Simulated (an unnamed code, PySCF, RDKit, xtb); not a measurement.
# NH2SeBr: a search for the lowest isomer, part 2 of 2

Only the formula NH2SeBr is given. Aim: find the structure of lowest free energy at 298.15 K, then its properties.

xtb, the unnamed code and PySCF; isolated molecules. Earlier steps stand in the parts before.

**12. Density, orbitals and dipole (PBE0/def2-TZVPD)**

input.yaml

```yaml
crystal:
  periodic: [false, false, false]
  atoms:
    - {symbol: Br, position_ang: [2.525138, -3.019793, 1.051582]}
    - {symbol: "N", position_ang: [0.142730, -0.837985, 0.303117]}
    - {symbol: Se, position_ang: [0.360719, -2.607797, 0.204770]}
    - {symbol: H, position_ang: [0.732188, -0.293896, -0.309865]}
    - {symbol: H, position_ang: [0.096085, -0.458160, 1.237335]}
basis:
  gaussian: {orbitals: def2-TZVPD}
hamiltonian: {xc: pbe0}
output: {forces: true, orbitals: {seedname: orbitals}}
```

Launch:

```console
dft run input.yaml --threads 2 --pin off --max-ram 4350MiB --events-out events.jsonl --progress --plain --runs-dir runs
```

Log (excerpt; [...] marks lines left out):

```text
Warning: RAYON_NUM_THREADS=2 ignored (pool sized by the plan → 2); use --threads N
Functional definition: PBE0
  name "PBE0"
[...]
1206 factors; their error is unknown
[...]
mean field -136901.93813512 eV, -5031.0534309992 hartree, gradient 2.0e-5 eV, S^2 0.000000; 0 other end points of the search recorded, 0 dependent functions left out
[...]
reference -136901.93817756 eV, -5031.0534325586 hartree; 39, 39 occupied and 130, 130 virtual orbitals, 1206 factors
Total energy: -136901.93817756 eV, -5031.0534325586 hartree
Atom 0 at     2.525138    -3.019793     1.051582 Å, force    -0.015367    -0.005134    -0.007042 eV/Å
Atom 1 at     0.142730    -0.837985     0.303117 Å, force    -0.015129     0.005528    -0.006761 eV/Å
Atom 2 at     0.360719    -2.607797     0.204770 Å, force     0.026365    -0.021986     0.008883 eV/Å
Atom 3 at     0.732188    -0.293896    -0.309865 Å, force     0.005737     0.011648    -0.006353 eV/Å
Atom 4 at     0.096085    -0.458160     1.237335 Å, force    -0.001606     0.009943     0.011273 eV/Å
Dipole moment:    -0.172229     0.412731    -0.027084 e Å
```

It took 15 s on 2 threads of Intel Xeon at 2.50GHz (Skylake/Cascade Lake), shared host; peak memory 0.46 GiB.

**13. Frequencies after a tight-binding relaxation (GFN2-xTB)**

start.xyz

```xyz
5
c003a
Br     2.525138    -3.019793     1.051582
N      0.142730    -0.837985     0.303117
Se     0.360719    -2.607797     0.204770
H      0.732188    -0.293896    -0.309865
H      0.096085    -0.458160     1.237335
```

Launch:

```console
xtb start.xyz --gfn 2 --ohess tight
```

Log (excerpt; [...] marks lines left out):

```text
* xtb version 6.7.1
[...]
          :  # basis functions                  26          :
[...]
          :  # electrons                        20          :
[...]
          :  Hamiltonian                  GFN2-xTB          :
[...]
          :  net charge                          0          :
          :  unpaired electrons                  0          :
[...]
   *** convergence criteria satisfied after 13 iterations ***
[...]
   *** GEOMETRY OPTIMIZATION CONVERGED AFTER 7 ITERATIONS ***
[...]
   *** convergence criteria satisfied after 3 iterations ***
[...]
         ::                     SUMMARY                     ::
         :::::::::::::::::::::::::::::::::::::::::::::::::::::
         :: total energy             -11.217028888898 Eh    ::
         :: gradient norm              0.000056856879 Eh/a0 ::
         :: HOMO-LUMO gap              2.797315365378 eV    ::
         ::.................................................::
         :: SCC energy               -11.261058501510 Eh    ::
         :: -> isotropic ES            0.010019646286 Eh    ::
         :: -> anisotropic ES         -0.000586116427 Eh    ::
         :: -> anisotropic XC         -0.008103746121 Eh    ::
         :: -> dispersion             -0.002930638099 Eh    ::
         :: repulsion energy           0.044029612612 Eh    ::
         :: add. restraining           0.000000000000 Eh    ::
         :: total charge               0.000000000000 e     ::
         :::::::::::::::::::::::::::::::::::::::::::::::::::::
[...]
        10        2.0000           -0.3881868             -10.5631 (HOMO)
        11                         -0.2853874              -7.7658 (LUMO)
[...]
     #   Z          covCN         q      C6AA      α(0)
     1  35 Br       0.913    -0.111   187.985    22.106
     2   7 N        2.628    -0.282    27.283     7.758
     3  34 Se       1.823     0.026   234.790    26.701
     4   1 H        0.861     0.183     1.195     1.712
     5   1 H        0.861     0.183     1.195     1.712
[...]
          | TOTAL ENERGY              -11.217028888899 Eh   |
          | TOTAL ENTHALPY            -11.186157481957 Eh   |
          | TOTAL FREE ENERGY         -11.221410843227 Eh   |
          | GRADIENT NORM               0.000056833395 Eh/α |
[...]
```

**14. Electronic excitations (TD-B3LYP/def2-SVPD)**

An in-house driver calls PySCF's response routines at TD-B3LYP/def2-SVPD; it has no typed input.

Log:

```text
coarse grid: 24728 points
cycle   1  E = -5031.0749176161  dE = -1.734e+00  |g| = 3.285e-01  |ddm| = 2.778e+00
cycle   2  E = -5031.0572411070  dE =  1.768e-02  |g| = 4.264e-01  |ddm| = 9.381e-01
cycle   3  E = -5031.0920935537  dE = -3.485e-02  |g| = 9.297e-02  |ddm| = 5.333e-01
cycle   4  E = -5031.0941242895  dE = -2.031e-03  |g| = 2.667e-02  |ddm| = 1.348e-01
cycle   5  E = -5031.0942995573  dE = -1.753e-04  |g| = 7.340e-03  |ddm| = 4.281e-02
cycle   6  E = -5031.0943133959  dE = -1.384e-05  |g| = 1.447e-03  |ddm| = 1.281e-02
cycle   7  E = -5031.0943141336  dE = -7.377e-07  |g| = 2.086e-04  |ddm| = 2.599e-03
final grid: 47888 points
cycle   8  E = -5031.0943296319  dE = -1.438e-08  |g| = 2.184e-04  |ddm| = 1.197e-03
cycle   9  E = -5031.0943296191  dE =  1.279e-08  |g| = 3.081e-04  |ddm| = 7.967e-04
cycle  10  E = -5031.0943296454  dE = -2.630e-08  |g| = 5.706e-05  |ddm| = 4.903e-04
cycle  11  E = -5031.0943296462  dE = -8.185e-10  |g| = 1.059e-05  |ddm| = 7.228e-05
converged SCF energy = -5031.0943296462

Static polarisability (au): isotropic 63.081, principal 48.843 55.431 84.970

Singlet excitations
state   eV       nm        f      main configurations
  1   2.8766    431.0   0.00154   H->L 1.00
  2   4.5237    274.1   0.00864   H-1->L 0.91, H-2->L 0.08
  3   4.6054    269.2   0.00040   H->L+1 0.97
  4   5.0999    243.1   0.00025   H-3->L 0.98
  5   5.5751    222.4   0.13063   H-2->L 0.74, H-1->L+1 0.15
  6   5.7602    215.2   0.00291   H->L+2 0.98
  7   6.2840    197.3   0.08773   H-1->L+1 0.59, H-2->L+1 0.33
  8   6.6094    187.6   0.04569   H->L+3 0.97

Triplet excitations (Tamm-Dancoff, eV): 2.2413 3.8925 4.0539
```

The roots found:

```csv
excited state,energy (eV),strength
1,2.877,0.0015
2,4.524,0.0086
3,4.605,0.0004
4,5.100,0.0003
5,5.575,0.1306
6,5.760,0.0029
7,6.284,0.0877
8,6.609,0.0457
```

**15. NMR shieldings (GIAO PBE0/pcSseg-1)**

An in-house driver calls PySCF's response routines at GIAO PBE0/pcSseg-1; it has no typed input.

Log:

```text
coarse grid: 24728 points
cycle   1  E = -5030.4505219944  dE = -1.981e+00  |g| = 9.795e-01  |ddm| = 2.406e+00
cycle   2  E = -5030.4462833918  dE =  4.239e-03  |g| = 6.371e-01  |ddm| = 5.942e-01
cycle   3  E = -5030.4737524287  dE = -2.747e-02  |g| = 2.429e-01  |ddm| = 5.234e-01
cycle   4  E = -5030.4840375869  dE = -1.029e-02  |g| = 6.798e-02  |ddm| = 2.218e-01
cycle   5  E = -5030.4849366768  dE = -8.991e-04  |g| = 1.614e-02  |ddm| = 5.877e-02
cycle   6  E = -5030.4849873685  dE = -5.069e-05  |g| = 2.686e-03  |ddm| = 1.781e-02
cycle   7  E = -5030.4849888642  dE = -1.496e-06  |g| = 7.042e-04  |ddm| = 4.406e-03
final grid: 47888 points
cycle   8  E = -5030.4849949842  dE =  1.465e-07  |g| = 1.125e-03  |ddm| = 2.277e-03
cycle   9  E = -5030.4849944219  dE =  5.623e-07  |g| = 1.940e-03  |ddm| = 3.338e-03
cycle  10  E = -5030.4849952815  dE = -8.596e-07  |g| = 1.660e-04  |ddm| = 1.976e-03
cycle  11  E = -5030.4849952865  dE = -5.006e-09  |g| = 2.922e-05  |ddm| = 1.339e-04
cycle  12  E = -5030.4849952867  dE = -1.974e-10  |g| = 6.235e-06  |ddm| = 2.721e-05
converged SCF energy = -5030.4849952867

GIAO shielding tensors (ppm)
atom      isotropic    diamagn.    paramagn.     s11        s22        s33       span
  0 Br    2149.576    3121.525    -971.949    914.023   2588.722   2945.984   2031.961
  1 N      193.206     317.583    -124.377    147.397    194.337    237.886     90.489
  2 Se     428.816    2990.795   -2561.979   -142.755    385.612   1043.590   1186.345
  3 H       28.096      30.818      -2.723     20.210     25.981     38.097     17.887
  4 H       28.097      30.361      -2.264     20.212     25.983     38.097     17.885
```

Isotropic shieldings, averaged over atoms that the bond graph makes equivalent (absolute, not shifts; non-relativistic, which misses 10 ppm and more beside bromine and heavier atoms):

```csv
atoms,shielding (ppm)
Br1,2149.6
N2,193.2
Se3,428.8
"H4, H5",28.10
```

**16. The cation at the same geometry (PBE0/def2-TZVPD)**

input.yaml

```yaml
crystal:
  periodic: [false, false, false]
  atoms:
    - {symbol: Br, position_ang: [2.525138, -3.019793, 1.051582]}
    - {symbol: N, position_ang: [0.142730, -0.837985, 0.303117]}
    - {symbol: Se, position_ang: [0.360719, -2.607797, 0.204770]}
    - {symbol: H, position_ang: [0.732188, -0.293896, -0.309865]}
    - {symbol: H, position_ang: [0.096085, -0.458160, 1.237335]}
basis:
  gaussian:
    orbitals: def2-TZVPD
total_charge: 1
hamiltonian:
  xc: pbe0
magnetization:
  spin_polarized: true
  initial_magnetization: 1
```

Launch:

```console
dft run input.yaml --threads 2 --pin off --max-ram 4350MiB --events-out events.jsonl --progress --plain --runs-dir runs
```

Log (excerpt; [...] marks lines left out):

```text
Warning: RAYON_NUM_THREADS=2 ignored (pool sized by the plan → 2); use --threads N
[... 7 set-up lines as earlier in the session ...]
1206 factors; their error is unknown
mean field evaluation 1: about -136881.2624 eV, gradient 5.4e1 eV
mean field evaluation 2: about -136831.7078 eV, gradient 9.4e1 eV
mean field evaluation 4: about -136891.0881 eV, gradient 1.6e1 eV
mean field evaluation 8: about -136892.4526 eV, gradient 1.6e-1 eV
mean field evaluation 16: about -136893.0570 eV, gradient 3.2e-3 eV
mean field -136893.05697083 eV, -5030.7270542314 hartree, gradient 3.8e-5 eV, S^2 0.754917; 0 other end points of the search recorded, 0 dependent functions left out
reference -136893.05700115 eV, -5030.7270553454 hartree; 39, 38 occupied and 130, 131 virtual orbitals, 1206 factors
Total energy: -136893.05700115 eV, -5030.7270553454 hartree
```

Run time: 23 s. Hardware: 2 threads of Intel Xeon at 2.50GHz (Skylake/Cascade Lake), shared host; peak memory 0.63 GiB.

Difference from the parent: 8.88 eV.

**17. The anion at the same geometry (PBE0/def2-TZVPD)**

input.yaml

```yaml
basis:
  gaussian:
    orbitals: def2-TZVPD
crystal:
  periodic: [false, false, false]
  atoms:
    - symbol: Br
      position_ang: [2.525138, -3.019793, 1.051582]
    - symbol: N
      position_ang: [0.142730, -0.837985, 0.303117]
    - symbol: Se
      position_ang: [0.360719, -2.607797, 0.204770]
    - symbol: H
      position_ang: [0.732188, -0.293896, -0.309865]
    - symbol: H
      position_ang: [0.096085, -0.458160, 1.237335]
scf:
  lower_state_search: "off"
magnetization:
  spin_polarized: true
  initial_magnetization: 1
hamiltonian:
  xc: pbe0
total_charge: -1
```

Launch:

```console
dft run input.yaml --threads 2 --pin off --max-ram 4350MiB --events-out events.jsonl --progress --plain --runs-dir runs
```

Log (excerpt; [...] marks lines left out):

```text
Warning: RAYON_NUM_THREADS=2 ignored (pool sized by the plan → 2); use --threads N
[... 2 set-up lines as earlier in the session ...]
[...]
1206 factors; their error is unknown
[...]
mean field -136902.23456737 eV, -5031.0643246833 hartree, gradient 9.8e-6 eV, S^2 0.752978; 0 other end points of the search recorded, 0 dependent functions left out
reference -136902.23460738 eV, -5031.0643261537 hartree; 40, 39 occupied and 129, 130 virtual orbitals, 1206 factors
Total energy: -136902.23460738 eV, -5031.0643261537 hartree
Checks for a lower state left out: stability, starts, cluster_reference, orbital_swaps, neighbouring_geometries, increment
```

It took 14 s on 2 threads of Intel Xeon at 2.50GHz (Skylake/Cascade Lake), shared host; peak memory 0.56 GiB.

Parent less the species with the added electron: 0.30 eV.

**18. The triplet at the same geometry (PBE0/def2-TZVPD)**

input.yaml

```yaml
crystal:
  periodic: [false, false, false]
  atoms:
    - symbol: Br
      position_ang: [2.525138, -3.019793, 1.051582]
    - symbol: "N"
      position_ang: [0.142730, -0.837985, 0.303117]
    - symbol: Se
      position_ang: [0.360719, -2.607797, 0.204770]
    - symbol: H
      position_ang: [0.732188, -0.293896, -0.309865]
    - symbol: H
      position_ang: [0.096085, -0.458160, 1.237335]
basis:
  gaussian:
    orbitals: def2-TZVPD
magnetization:
  spin_polarized: true
  initial_magnetization: 2
hamiltonian:
  xc: {name: PBE0}
```

Launch:

```console
dft run input.yaml --threads 2 --pin off --max-ram 4350MiB --events-out events.jsonl --progress --plain --runs-dir runs
```

Log (excerpt; [...] marks lines left out):

```text
Warning: RAYON_NUM_THREADS=2 ignored (pool sized by the plan → 2); use --threads N
[... 7 set-up lines as earlier in the session ...]
1206 factors; their error is unknown
mean field evaluation 1: about -136893.5555 eV, gradient 3.8e1 eV
mean field evaluation 2: about -136872.1848 eV, gradient 7.0e1 eV
mean field evaluation 4: about -136898.7184 eV, gradient 6.5e0 eV
mean field evaluation 8: about -136898.9287 eV, gradient 1.8e-1 eV
mean field evaluation 16: about -136899.5319 eV, gradient 2.5e-3 eV
mean field -136899.53194207 eV, -5030.9650050354 hartree, gradient 3.7e-5 eV, S^2 2.006916; 0 other end points of the search recorded, 0 dependent functions left out
reference -136899.53199057 eV, -5030.9650068179 hartree; 40, 38 occupied and 129, 131 virtual orbitals, 1206 factors
Total energy: -136899.53199057 eV, -5030.9650068179 hartree
```

Wall time 18 s (2 threads of Intel Xeon at 2.50GHz (Skylake/Cascade Lake), shared host); peak memory 0.64 GiB.

It lies 2.41 eV above the singlet.

**19. Stability of the closed-shell solution (PBE0/def2-SVP)**

start.xyz: that of step 13 with these lines changed.

```diff
@@ -1,3 +1,3 @@
 5
-c003a
+BrH2NSe
 Br     2.525138    -3.019793     1.051582
```

run.py

```python
from pyscf import gto, dft

mol = gto.M(
    atom='start.xyz',
    charge=0,
    verbose=3,
    max_memory=3100,
    basis='def2-svp',
)

calc0 = dft.RKS(mol, xc='pbe0')
calc0 = calc0.density_fit(auxbasis='def2-universal-jkfit')
calc0.max_cycle = 100
calc0.grids.level = 3
calc0.kernel()
if not calc0.converged:
    calc0 = calc0.newton().run(calc0.mo_coeff, calc0.mo_occ)

e_tot = calc0.e_tot
print(f'total energy: {e_tot:.8f} hartree')
mo_i, mo_e, stable_i, stable_e = calc0.stability(internal=True, external=True, return_status=True)
print('stable: internal', stable_i, 'external', stable_e)
```

Launch:

```console
OMP_NUM_THREADS=2 python run.py
```

Log:

```text
converged SCF energy = -5030.37330227014
total energy: -5030.37330227 hartree
<class 'pyscf.df.df_jk.DFRKS'> wavefunction is stable in the internal stability analysis
<class 'pyscf.df.df_jk.DFRKS'> wavefunction is stable in the real -> complex stability analysis
<class 'pyscf.df.df_jk.DFRKS'> wavefunction is stable in the RHF/RKS -> UHF/UKS stability analysis
stable: internal True external True
```

**20. What came out**

The summary covers parts 1 to 2.

| quantity | value |
| --- | --- |
| lowest structure found | N[Se]Br, singlet, Cs |
| next finalist | N=[SeH]Br, singlet, 38.0 kcal/mol higher in G |
| share at equilibrium, among the finalists | 100.0 % |
| funnel | 6 starts, 6 minima at GFN2-xTB, 6 screening runs, 3 relaxed, 2 ranked |
| harmonic wavenumbers, lowest and highest (PBE0-D4/def2-TZVP) | 183 and 3664 cm⁻¹ |
| rotational constants, same geometry | 0.4186, 0.06252, 0.0549 cm⁻¹ |
| dipole moment (PBE0/def2-TZVPD) | 2.15 D |
| HOMO energy (PBE0/def2-TZVPD) | -6.70 eV |
| LUMO energy (PBE0/def2-TZVPD) | -2.12 eV |
| HOMO–LUMO gap (PBE0/def2-TZVPD) | 4.58 eV |
| lowest excitation (TD-B3LYP/def2-SVPD) | 2.88 eV (f = 0.002) |
| strongest of the states computed, same level | 5.58 eV (f = 0.131) |
| lowest triplet excitation, same level, Tamm-Dancoff | 2.24 eV |
| vertical ionisation energy | 8.88 eV |
| vertical electron affinity | 0.30 eV |
| vertical triplet less singlet | +2.41 eV |

What this shows: The search ends on `N[Se]Br`. Among the finalists first place is clear (38.0 kcal/mol); structures outside the list aren't covered. GFN2-xTB, HF/STO-3G, r2SCAN-D4/def2-SVP, PBE0-D4/def2-TZVP, HF/def2-TZVPP and MP2/def2-TZVPP already put its bonding pattern lowest among the structures in one piece. Lowest found is not proven lowest: the search is finite, and each finalist counts with one conformer.
